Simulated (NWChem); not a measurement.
Molecule: C₃H₇N; SMILES C=CCN

```xyz
11

C      0.0197     1.8514    -0.2406
C      0.2753     0.6838     0.3505
C     -0.5302    -0.5662     0.1741
N      0.3291    -1.6887    -0.1523
H     -0.8266     1.9721    -0.9255
H      0.6405     2.7331    -0.0603
H      1.1377     0.5845     1.0213
H     -1.0255    -0.7949     1.1360
H     -1.3480    -0.3686    -0.5521
H      0.7327    -1.5643    -1.0789
H     -0.2036    -2.5549    -0.1781
```
Atoms are numbered in this order, from 1.

Results from NWChem. Geometry: optimised at PBE0/def2-SVP. Ions are spin-unrestricted doublets at the neutral geometry; other ion states weren't tried.

For level PBE/def2-SVP:

```yaml
vertical ionisation energy, ΔSCF (eV): 8.74
"−ε(HOMO) (eV)": 5.11
```

Task: How do the values read with level PBE0/def2-SVP instead?

Result: 
| Item | Value |
|---|---|
| vertical ionisation energy, ΔSCF (eV) | 9.08 |
| −ε(HOMO) (eV) | 6.69 |
